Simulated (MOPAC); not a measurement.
# C2H5BClF (SMILES BCC(F)Cl) at 4 levels

Wanted: a comparison of 4 runs (AM1, PM6, PM6-D3H4, PM7) of C2H5BClF. 

Program for the calculation: MOPAC 23.2.5.

12 further runs of the same task are left out: 2 that didn't finish, 10 set aside as unsound or not needed.

## Step 1: The molecule

The species is C2H5BClF (10 atoms), meant as a singlet with charge 0. As SMILES, `BCC(F)Cl`. The shape is that of a GFN2-xTB optimisation. This is one conformer, not always the lowest.

Bond lengths: B1–C2 1.573 Å, C2–C3 1.515 Å, C3–F4 1.361 Å, C3–Cl5 1.798 Å, B1–H6 1.166 Å, B1–H7 1.166 Å, C2–H8 1.093 Å, C2–H9 1.094 Å, C3–H10 1.095 Å. Some angles: B1–C2–C3 115.5°, C2–C3–F4 110.6°, C2–C3–Cl5 111.4°, F4–C3–Cl5 107.2°, B1–C2–H8 109.2°, B1–C2–H9 110.0°, C3–C2–H8 108.3°, C3–C2–H9 108.2°, C2–B1–H6 121.2°, C2–B1–H7 118.3°.

## Step 2: Energy and gradient at AM1 (run 1)

The input, calc.mop:

```
AM1 DISP GRADIENTS BONDS 1SCF AUX(PRECISION=6) THREADS=1
gradient of C2H5BClF

B -1.460900 1 0.381300 1 -0.302010 1
C -0.076110 1 -0.352650 1 -0.439130 1
C 0.997830 1 0.096750 1 0.530440 1
F 0.640810 1 -0.199530 1 1.809830 1
Cl 2.560120 1 -0.733250 1 0.209770 1
H -1.595430 1 1.286070 1 0.421300 1
H -2.354810 1 -0.000830 1 -0.946460 1
H 0.302810 1 -0.219370 1 -1.455330 1
H -0.210990 1 -1.431840 1 -0.322290 1
H 1.196680 1 1.173360 1 0.493890 1
```

The run is started by

```
$ mopac calc.mop
```

calc.out:

```text
MOPAC v23.2.5
AM1 CALCULATION RESULTS
[...]
           Empirical Formula: C2 H5 B F Cl  =    10 atoms
      MOLECULAR POINT GROUP   :   C1
[...]
     SCF FIELD WAS ACHIEVED
[...]
                              SUM =        -46.35947 KCAL/MOL = FINAL HEAT OF FORMATION
          TOTAL ENERGY            =      -1252.90889 EV
          ELECTRONIC ENERGY       =      -3424.71908 EV
          CORE-CORE REPULSION     =       2171.81019 EV
          COSMO AREA              =        123.98 SQUARE ANGSTROMS
          COSMO VOLUME            =        112.65 CUBIC ANGSTROMS
          GRADIENT NORM           =         85.58113          =       27.06313 PER ATOM
          IONIZATION POTENTIAL    =         11.414233 EV
          HOMO LUMO ENERGIES (EV) =        -11.414  0.732
          NO. OF FILLED LEVELS    =         15
          MOLECULAR WEIGHT        =         94.3229         POINT GROUP:  C1
[...]
 DIPOLE           X         Y         Z       TOTAL
 POINT-CHG.    -1.702     1.144    -1.417     2.492
 HYBRID         0.413    -0.245    -0.038     0.482
 SUM           -1.289     0.898    -1.455     2.141
[...]
 * JOB ENDED NORMALLY *
[...]
```

It took 0.04 s on 1 thread of Arm Neoverse N1, shared host.

## Step 3: Energy and forces at PM6 (run 2)

The input, calc.mop:

```
PM6 1SCF BONDS GRADIENTS DISP AUX(PRECISION=6) THREADS=1
C2H5BClF, PM6

B     -1.460900 1     0.381300 1    -0.302010 1
C     -0.076110 1    -0.352650 1    -0.439130 1
C      0.997830 1     0.096750 1     0.530440 1
F      0.640810 1    -0.199530 1     1.809830 1
Cl     2.560120 1    -0.733250 1     0.209770 1
H     -1.595430 1     1.286070 1     0.421300 1
H     -2.354810 1    -0.000830 1    -0.946460 1
H      0.302810 1    -0.219370 1    -1.455330 1
H     -0.210990 1    -1.431840 1    -0.322290 1
H      1.196680 1     1.173360 1     0.493890 1
```

The run is started by

```
$ mopac calc.mop
```

calc.out:

```text
MOPAC v23.2.5
PM6 CALCULATION RESULTS
[...]
           Empirical Formula: C2 H5 B F Cl  =    10 atoms
      MOLECULAR POINT GROUP   :   C1
[...]
     SCF FIELD WAS ACHIEVED
[...]
                              SUM =        -52.46849 KCAL/MOL = FINAL HEAT OF FORMATION
          TOTAL ENERGY            =      -1093.59539 EV
          ELECTRONIC ENERGY       =      -3230.07963 EV
          CORE-CORE REPULSION     =       2136.48423 EV
          COSMO AREA              =        123.98 SQUARE ANGSTROMS
          COSMO VOLUME            =        112.65 CUBIC ANGSTROMS
          GRADIENT NORM           =         39.71732          =       12.55972 PER ATOM
          IONIZATION POTENTIAL    =         10.973742 EV
          HOMO LUMO ENERGIES (EV) =        -10.974 -0.381
          NO. OF FILLED LEVELS    =         15
          MOLECULAR WEIGHT        =         94.3229         POINT GROUP:  C1
[...]
 DIPOLE           X         Y         Z       TOTAL
 POINT-CHG.    -2.324     1.519    -1.685     3.248
 HYBRID         0.699    -0.553     0.114     0.898
 SUM           -1.625     0.966    -1.571     2.458
[...]
 * JOB ENDED NORMALLY *
[...]
```

Run time: 0.04 s. Hardware: 1 thread of Arm Neoverse N1, shared host.

Run 3 isn't shown in full; the table further down has it.

## Step 4: Energy and gradient at PM7 (run 4)

The input, job.mop:

```
PM7 1SCF DISP GRADIENTS BONDS AUX(PRECISION=9) THREADS=1
C2H5BClF, PM7

B -1.460900 1 0.381300 1 -0.302010 1
C -0.076110 1 -0.352650 1 -0.439130 1
C 0.997830 1 0.096750 1 0.530440 1
F 0.640810 1 -0.199530 1 1.809830 1
Cl 2.560120 1 -0.733250 1 0.209770 1
H -1.595430 1 1.286070 1 0.421300 1
H -2.354810 1 -0.000830 1 -0.946460 1
H 0.302810 1 -0.219370 1 -1.455330 1
H -0.210990 1 -1.431840 1 -0.322290 1
H 1.196680 1 1.173360 1 0.493890 1
```

The run is started by

```
$ mopac job.mop
```

job.out:

```text
MOPAC v23.2.5
PM7 CALCULATION RESULTS
[...]
           Empirical Formula: C2 H5 B F Cl  =    10 atoms
      MOLECULAR POINT GROUP   :   C1
[...]
     SCF FIELD WAS ACHIEVED
[...]
                              SUM =        -54.79343 KCAL/MOL = FINAL HEAT OF FORMATION
          TOTAL ENERGY            =      -1101.93854 EV
          ELECTRONIC ENERGY       =      -3220.03276 EV
          CORE-CORE REPULSION     =       2118.09422 EV
          COSMO AREA              =        123.98 SQUARE ANGSTROMS
          COSMO VOLUME            =        112.65 CUBIC ANGSTROMS
          GRADIENT NORM           =         51.71884          =       16.35493 PER ATOM
          IONIZATION POTENTIAL    =         11.148775 EV
          HOMO LUMO ENERGIES (EV) =        -11.149 -0.869
          NO. OF FILLED LEVELS    =         15
          MOLECULAR WEIGHT        =         94.3229         POINT GROUP:  C1
[...]
 DIPOLE           X         Y         Z       TOTAL
 POINT-CHG.    -2.383     1.578    -1.858     3.408
 HYBRID         0.457    -0.448     0.209     0.674
 SUM           -1.926     1.129    -1.649     2.775
[...]
 * JOB ENDED NORMALLY *
[...]
```

Run time: 0.04 s. Hardware: 1 thread of Arm Neoverse N1, shared host.

## Step 5: All runs side by side

```
run     level  heat of formation (kcal/mol)  dipole moment (D)  HOMO energy (eV)  LUMO energy (eV)  wall time
  1       AM1                        -46.36               2.14            -11.41              0.73     0.04 s
  2       PM6                        -52.47               2.46            -10.97             -0.38     0.04 s
  3  PM6-D3H4                        -50.28               2.46            -10.97             -0.38     0.04 s
  4       PM7                        -54.79               2.78            -11.15             -0.87     0.04 s
```

## Step 6: Results

| quantity | value |
| --- | --- |
| run 4: total energy | -40.49549 Eh |
| run 4: dipole moment | 2.78 D |
| run 4: HOMO energy | -11.15 eV |
| run 4: LUMO energy | -0.87 eV |
| run 4: HOMO–LUMO gap | 10.28 eV |
| run 4: dispersion energy | -2.27 kJ/mol |
| run 4: heat of formation at this unrelaxed shape | -54.8 kcal/mol |
| run 4: largest force on an atom | 1.197 eV/Å |

What this shows: The dipole moment (its size) runs from 2.14 D (AM1) to 2.78 D (PM7). The HOMO–LUMO gap runs from 10.28 eV (PM7) to 12.15 eV (AM1). Force-field and semi-empirical energies have zeros of their own, so their totals don't compare. All runs together took 0.16 s, the longest 0.04 s.
